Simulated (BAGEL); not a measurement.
# singlet C2H5FNSi+ at 3 levels

Wanted: a comparison of 3 runs (B3LYP/6-31G*, PBE0/6-31G*, RI-MP2/6-31G*) of singlet C2H5FNSi+. 

The results are computed with BAGEL 1.2.2.

3 further runs of the same task are left out: 2 that didn't finish, 1 set aside as unsound or not needed.

### 1 Starting point

The species is C2H5FNSi+ (10 atoms), meant as a singlet with charge +1. As SMILES of the parent species, `C=C[Si](N)F`. Geometry: relaxed at PBE0-D4/def2-TZVP. This is one conformer, not always the lowest. That shape belongs to the parent species and isn't relaxed for this state.

Bond lengths: C1–C2 1.333 Å, C2–Si3 1.847 Å, Si3–N4 1.701 Å, Si3–F5 1.613 Å, C1–H6 1.086 Å, C1–H7 1.086 Å, C2–H8 1.088 Å, N4–H9 1.005 Å, N4–H10 1.009 Å. Some angles: C1–C2–Si3 123.0°, C2–Si3–N4 109.0°, C2–Si3–F5 107.0°, N4–Si3–F5 114.5°, C1–C2–H8 118.8°, Si3–C2–H8 118.1°, C2–C1–H6 122.1°, C2–C1–H7 121.6°, Si3–N4–H9 122.4°, Si3–N4–H10 121.7°.

### 2 A single-point energy at B3LYP/6-31G(d) (density fitting with cc-pvqz-jkfit, spherical functions) (run 1)

dft.json reads:

```json
{ "bagel": [

{
  "title": "molecule",
  "basis": "6-31gs.json",
  "df_basis": "cc-pvqz-jkfit",
  "angstrom": true,
  "geometry": [
    { "atom": "C", "xyz": [      -0.738300,       1.181200,      -0.941900 ] },
    { "atom": "C", "xyz": [      -0.674200,      -0.150400,      -0.917000 ] },
    { "atom": "Si", "xyz": [       0.666000,      -1.076600,      -0.046200 ] },
    { "atom": "N", "xyz": [       1.160300,      -0.187000,       1.316700 ] },
    { "atom": "F", "xyz": [       0.086700,      -2.544300,       0.286300 ] },
    { "atom": "H", "xyz": [      -1.512500,       1.711600,      -1.489100 ] },
    { "atom": "H", "xyz": [      -0.013900,       1.795400,      -0.414600 ] },
    { "atom": "H", "xyz": [      -1.408300,      -0.721500,      -1.482200 ] },
    { "atom": "H", "xyz": [       2.016600,      -0.382500,       1.806100 ] },
    { "atom": "H", "xyz": [       0.500900,       0.322900,       1.884900 ] }
  ]
},

{ "title": "ks", "xc_func": "b3lyp", "charge": 1 },

{ "title": "print", "file": "orbitals.molden", "orbitals": true }

]}
```

The basis set 6-31G* is read from a file made from the Basis Set Exchange's data (not shown).

Started as:

```sh
$ BAGEL_NUM_THREADS=1 BAGEL dft.json > dft.out
```

What it wrote:

```text
* using 1 threads per process

  ===============================================================
  ===============================================================

  *** Geometry ***

  { "atom" : "C", "xyz" : [     -1.395185,      2.232144,     -1.779933 ] },
  { "atom" : "C", "xyz" : [     -1.274053,     -0.284215,     -1.732879 ] },
  { "atom" : "Si", "xyz" : [      1.258558,     -2.034479,     -0.087305 ] },
[... 6 lines of this table left out ...]
  { "atom" : "H", "xyz" : [      0.946564,      0.610193,      3.561945 ] },

  Number of auxiliary basis functions:      827

  Since a DF basis is specified, we compute 2- and 3-index integrals:
    o Being stored without compression. Storage requirement is 0.047 GB

  Number of basis functions:       84
  Number of electrons      :       47

    * METHOD: MOLECULE                             0.88

  *** Kohn-Sham DFT ***

    * Removing 18580 points whose weight is below 1.00e-10
    * Grid points: 130480

  === Nuclear Repulsion ===
   219.1514215216

       - DIIS with orbital gradients will be used.

  === KS iteration (b3lyp / 6-31gs.json) ===
      0       -476.44896640          0.14395209           0.58
      1       -312.37655803          0.21243843           0.56
      2       -424.08692728          0.14654499           0.56
[... 23 lines of this table left out ...]
     26       -523.03353450          0.00000001           0.58
    * SCF iteration converged.

    * Permanent dipole moment:
           (   -0.657640,    -0.899587,     0.139886) a.u.

    * METHOD: KS                                  16.14

    * METHOD: PRINT                                0.02

  ===============================================================
```

Wall time 17 s (1 thread of Arm Neoverse V1, shared host); peak memory 0.54 GiB.

### 3 A single-point energy at PBE0/6-31G(d) (density fitting with cc-pvqz-jkfit, spherical functions) (run 2)

calc.json reads:

```json
{ "bagel" : [

{
  "title" : "molecule",
  "basis" : "6-31gs.json",
  "df_basis" : "cc-pvqz-jkfit",
  "angstrom" : true,
  "geometry" : [
    { "atom" : "C", "xyz" : [   -0.738300,    1.181200,   -0.941900 ] },
    { "atom" : "C", "xyz" : [   -0.674200,   -0.150400,   -0.917000 ] },
    { "atom" : "Si", "xyz" : [    0.666000,   -1.076600,   -0.046200 ] },
    { "atom" : "N", "xyz" : [    1.160300,   -0.187000,    1.316700 ] },
    { "atom" : "F", "xyz" : [    0.086700,   -2.544300,    0.286300 ] },
    { "atom" : "H", "xyz" : [   -1.512500,    1.711600,   -1.489100 ] },
    { "atom" : "H", "xyz" : [   -0.013900,    1.795400,   -0.414600 ] },
    { "atom" : "H", "xyz" : [   -1.408300,   -0.721500,   -1.482200 ] },
    { "atom" : "H", "xyz" : [    2.016600,   -0.382500,    1.806100 ] },
    { "atom" : "H", "xyz" : [    0.500900,    0.322900,    1.884900 ] }
  ]
},
{
  "title" : "ks",
  "xc_func" : "pbe0",
  "charge" : 1
},
{
  "title" : "print",
  "file" : "orbitals.molden",
  "orbitals" : true
}

]}
```

The basis set 6-31G* is read from a file made from the Basis Set Exchange's data (not shown).

Started as:

```sh
$ BAGEL_NUM_THREADS=1 BAGEL calc.json > calc.out
```

What it wrote:

```text
* using 1 threads per process

  ===============================================================
  ===============================================================

  *** Geometry ***

  { "atom" : "C", "xyz" : [     -1.395185,      2.232144,     -1.779933 ] },
  { "atom" : "C", "xyz" : [     -1.274053,     -0.284215,     -1.732879 ] },
  { "atom" : "Si", "xyz" : [      1.258558,     -2.034479,     -0.087305 ] },
[... 6 lines of this table left out ...]
  { "atom" : "H", "xyz" : [      0.946564,      0.610193,      3.561945 ] },

  Number of auxiliary basis functions:      827

  Since a DF basis is specified, we compute 2- and 3-index integrals:
    o Being stored without compression. Storage requirement is 0.047 GB

  Number of basis functions:       84
  Number of electrons      :       47

    * METHOD: MOLECULE                             0.88

  *** Kohn-Sham DFT ***

    * Removing 18580 points whose weight is below 1.00e-10
    * Grid points: 130480

  === Nuclear Repulsion ===
   219.1514215216

       - DIIS with orbital gradients will be used.

  === KS iteration (pbe0 / 6-31gs.json) ===
      0       -476.11487374          0.14361301           0.59
      1       -313.74057702          0.21260529           0.57
      2       -424.17363901          0.14650426           0.58
[... 23 lines of this table left out ...]
     26       -522.63537157          0.00000000           0.57
    * SCF iteration converged.

    * Permanent dipole moment:
           (   -0.689979,    -0.894615,     0.138598) a.u.

    * METHOD: KS                                  16.00

    * METHOD: PRINT                                0.02

  ===============================================================
```

Wall time 17 s (1 thread of Arm Neoverse V1, shared host); peak memory 0.54 GiB.

### 4 The energy at RI-MP2/6-31G(d) (density fitting with cc-pvqz-jkfit, spherical functions) (run 3)

input.json reads:

```json
{ "bagel" : [

{
  "title" : "molecule",
  "basis" : "6-31gs.json",
  "df_basis" : "cc-pvqz-jkfit",
  "angstrom" : true,
  "geometry" : [
    { "atom" : "C", "xyz" : [      -0.738300,       1.181200,      -0.941900 ] },
    { "atom" : "C", "xyz" : [      -0.674200,      -0.150400,      -0.917000 ] },
    { "atom" : "Si", "xyz" : [       0.666000,      -1.076600,      -0.046200 ] },
    { "atom" : "N", "xyz" : [       1.160300,      -0.187000,       1.316700 ] },
    { "atom" : "F", "xyz" : [       0.086700,      -2.544300,       0.286300 ] },
    { "atom" : "H", "xyz" : [      -1.512500,       1.711600,      -1.489100 ] },
    { "atom" : "H", "xyz" : [      -0.013900,       1.795400,      -0.414600 ] },
    { "atom" : "H", "xyz" : [      -1.408300,      -0.721500,      -1.482200 ] },
    { "atom" : "H", "xyz" : [       2.016600,      -0.382500,       1.806100 ] },
    { "atom" : "H", "xyz" : [       0.500900,       0.322900,       1.884900 ] }
  ]
},

{ "title" : "hf", "charge" : 1 },

{ "title" : "mp2", "charge" : 1, "ncore" : 9 }

]}
```

The basis set 6-31G* is read from a file made from the Basis Set Exchange's data (not shown).

Started as:

```sh
$ BAGEL_NUM_THREADS=1 BAGEL input.json > input.out
```

What it wrote:

```text
* using 1 threads per process

  ===============================================================
  ===============================================================

  *** Geometry ***

  { "atom" : "C", "xyz" : [     -1.395185,      2.232144,     -1.779933 ] },
  { "atom" : "C", "xyz" : [     -1.274053,     -0.284215,     -1.732879 ] },
  { "atom" : "Si", "xyz" : [      1.258558,     -2.034479,     -0.087305 ] },
[... 6 lines of this table left out ...]
  { "atom" : "H", "xyz" : [      0.946564,      0.610193,      3.561945 ] },

[... 23 lines left out ...]
    * SCF iteration converged.
[... 1 line left out ...]
    * Permanent dipole moment:
[... 2 lines left out ...]
    * METHOD: HF                                   3.63

  *** RHF ***

  === Nuclear Repulsion ===
   219.1514215216

      * DIIS with orbital gradients will be used.

  === RHF iteration (6-31gs.json) ===
      0       -521.19876943          0.00000000           0.18
    * SCF iteration converged.

    * Permanent dipole moment:
           (   -0.919589,    -0.945874,     0.290773) a.u.

  === DF-MP2 calculation ===

    * freezing 9 orbitals
    * 3-index integral transformation done
    * assembly done

      MP2 correlation energy:   -0.6540291070      0.12

      MP2 total energy:       -521.8527985389

    * METHOD: MP2                                  0.50

  ===============================================================
```

Wall time 5.4 s (1 thread of Arm Neoverse V1, shared host); peak memory 0.18 GiB.

### 5 Overview of the runs

| run | level | frozen core orbitals | energy (Eh) | HOMO energy (eV) | LUMO energy (eV) | HOMO–LUMO gap (eV) | wall time |
| --- | --- | --- | --- | --- | --- | --- | --- |
| 1 | B3LYP/6-31G* (density fitting with cc-pvqz-jkfit, spherical functions) | – | -523.033534 | -13.26 | -9.96 | 3.30 | 17 s |
| 2 | PBE0/6-31G* (density fitting with cc-pvqz-jkfit, spherical functions) | – | -522.635372 | -13.57 | -9.76 | 3.81 | 17 s |
| 3 | RI-MP2/6-31G* (density fitting with cc-pvqz-jkfit, spherical functions) | 9 | -521.852799 | – | – | – | 5.4 s |

### 6 Outcome

| quantity | value |
| --- | --- |
| run 3: total energy | -521.85280 Eh |
| run 3: correlation energy (9 core orbitals frozen) | -654.0 mEh |

In words: Totals of different functionals can't be ranked against each other. All runs together took 40 s, the longest 17 s.
